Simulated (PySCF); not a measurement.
**B2O2 (diboron dioxide): levels of theory compared**

Wanted: a comparison of 6 runs (HF/STO-3G, B2PLYP/aug-cc-pVDZ, B3LYP/aug-cc-pVDZ, r2SCAN/aug-cc-pVDZ, wB97M-V/aug-cc-pVDZ, wB97X/aug-cc-pVDZ) of B2O2 (diboron dioxide). The job is set up through a Python script.

The results are computed with PySCF 2.14.0.

1 further run of the same task is left out (set aside as unsound or not needed). Runs told in other sessions of the task aren't counted.

## 1. The structure to begin with

B2O2: 4 atoms, total charge 0, spin state singlet. SMILES: `O=BB=O`. The coordinates come from a GFN2-xTB relaxation.

Bond lengths: O1–B2 1.188 Å, B2–B3 1.619 Å, B3–O4 1.188 Å. Angles: O1–B2–B3 179.4°, B2–B3–O4 179.6°.

## 2. The energy at HF/STO-3G (run 1)

Contents of run.py:

```python
# diboron dioxide
from pyscf import gto, scf

mol = gto.M(
    atom='O -0.733460 0.451810 1.802120; B -0.300580 0.189000 0.727450; B 0.295060 -0.182970 -0.731290; O 0.738970 -0.457840 -1.798280',
    basis='sto-3g',
    max_memory=1860,
    verbose=3,
)

mf = scf.RHF(mol)
mf.conv_tol = 1e-10
mf.kernel()
if not mf.converged:
    mf = mf.newton().run(mf.mo_coeff, mf.mo_occ)

e_final = mf.e_tot
print('E = %.10f Eh' % e_final)
```

Launch:

```sh
$ OMP_NUM_THREADS=1 python run.py
```

The program printed:

```text
<dir> SyntaxWarning: invalid escape sequence '\W'
  S = {(paw_set(r)[0], bool(re.search(r"spin_orbit\W+true|paw_fr", str((r.get("files") or {}).get("input") or "")) or re.search("(?i)spin.orbit\W+(value\W+)?(true|yes)|value\W+spin-orbit", json.dumps(r.get("inputs"), default=str)))) for r in records}
converged SCF energy = -196.529427079076
E = -196.5294270791 Eh
```

Wall time 0.84 s (1 thread of Arm Neoverse V2, shared host); peak memory 0.096 GiB.

## 3. The energy at B2PLYP/aug-cc-pVDZ (run 2)

Contents of mol.xyz:

```xyz
4

O     -0.733460     0.451810     1.802120
B     -0.300580     0.189000     0.727450
B      0.295060    -0.182970    -0.731290
O      0.738970    -0.457840    -1.798280
```

Contents of input.py:

```python
# diboron dioxide
from pyscf import gto, dft, mp

mol = gto.M(
    atom='mol.xyz',
    basis='aug-cc-pvdz',
    max_memory=1860,
    verbose=3,
    spin=0,
)

mf = dft.RKS(mol, xc='0.53*HF + 0.47*B88, 0.73*LYP')
mf.grids.level = 5
mf.conv_tol = 1e-10
mf.kernel()
if not mf.converged:
    mf = mf.newton().run(mf.mo_coeff, mf.mo_occ)

pt = mp.MP2(mf, frozen=4).run()
etot = mf.e_tot + 0.27 * pt.e_corr
print('PT2 part  %.8f' % (0.27 * pt.e_corr))
print('Final energy', etot)
```

Launch:

```sh
$ OMP_NUM_THREADS=1 python input.py
```

The program printed:

```text
<dir> SyntaxWarning: invalid escape sequence '\W'
  S = {(paw_set(r)[0], bool(re.search(r"spin_orbit\W+true|paw_fr", str((r.get("files") or {}).get("input") or "")) or re.search("(?i)spin.orbit\W+(value\W+)?(true|yes)|value\W+spin-orbit", json.dumps(r.get("inputs"), default=str)))) for r in records}
converged SCF energy = -199.91529157203
E(RMP2) = -200.593555511872  E_corr = -0.678263939842232
E(SCS-RMP2) = -200.569408341255  E_corr = -0.654116769225597
PT2 part  -0.18313126
Final energy -200.09842283578712
```

Wall time 11 s (1 thread of Arm Neoverse V2, shared host); peak memory 0.44 GiB.

Runs 3 to 5 aren't shown in full; the table further down has their settings and results.

## 4. A single-point energy at wB97X/aug-cc-pVDZ (run 6)

Contents of input.py:

```python
from pyscf import gto, dft

mol = gto.M(
    atom='''
O     -0.733460     0.451810     1.802120
B     -0.300580     0.189000     0.727450
B      0.295060    -0.182970    -0.731290
O      0.738970    -0.457840    -1.798280
''',
    max_memory=1860,
    verbose=3,
    basis='aug-cc-pvdz',
    charge=0,
)

mf = dft.RKS(mol)
mf.xc = 'wb97x'
mf.conv_tol = 1e-10
mf.grids.level = 5
mf.kernel()
if not mf.converged:
    mf = mf.newton().run(mf.mo_coeff, mf.mo_occ)

energy = mf.e_tot
print('E = %.10f Eh' % energy)
```

Launch:

```sh
$ OMP_NUM_THREADS=1 python input.py
```

The program printed:

```text
<dir> SyntaxWarning: invalid escape sequence '\W'
  S = {(paw_set(r)[0], bool(re.search(r"spin_orbit\W+true|paw_fr", str((r.get("files") or {}).get("input") or "")) or re.search("(?i)spin.orbit\W+(value\W+)?(true|yes)|value\W+spin-orbit", json.dumps(r.get("inputs"), default=str)))) for r in records}
converged SCF energy = -200.202324988079
E = -200.2023249881 Eh
```

Run time: 15 s. Hardware: 1 thread of Arm Neoverse V2, shared host; peak memory 0.44 GiB.

## 5. Overview of the runs

| run | level | frozen core orbitals | integration grid | energy (Eh) | dipole moment (D) | HOMO energy (eV) | LUMO energy (eV) | wall time |
| --- | --- | --- | --- | --- | --- | --- | --- | --- |
| 1 | HF/STO-3G | – | – | -196.529427 | 0.03 | -11.67 | 6.69 | 0.84 s |
| 2 | B2PLYP/aug-cc-pVDZ | 4 | 5 | -200.098423 | 0.04 | -12.42 | -1.17 | 11 s |
| 3 | B3LYP/aug-cc-pVDZ | – | 5 | -200.266979 | 0.04 | -10.77 | -2.65 | 11 s |
| 4 | r2SCAN/aug-cc-pVDZ | – | 5 | -200.150910 | 0.04 | -9.84 | -3.14 | 22 s |
| 5 | wB97M-V/aug-cc-pVDZ | – | 5 | -200.210450 | 0.04 | -13.46 | -0.37 | 43 s |
| 6 | wB97X/aug-cc-pVDZ | – | 5 | -200.202325 | 0.04 | -13.52 | -0.20 | 15 s |

## 6. What came out

```
            quantity          value
 run 6: total energy  -200.20232 Eh
run 6: dipole moment         0.04 D
  run 6: HOMO energy      -13.52 eV
  run 6: LUMO energy       -0.20 eV
run 6: HOMO–LUMO gap       13.32 eV
```

In words: The HOMO–LUMO gap runs from 6.70 eV (r2SCAN/aug-cc-pVDZ) to 18.36 eV (HF/STO-3G). The two ends differ in method and basis. Totals of different functionals can't be ranked against each other. In run 1 the basis is minimal, so the values are rough. All runs together took 1.7 min, the longest 43 s.
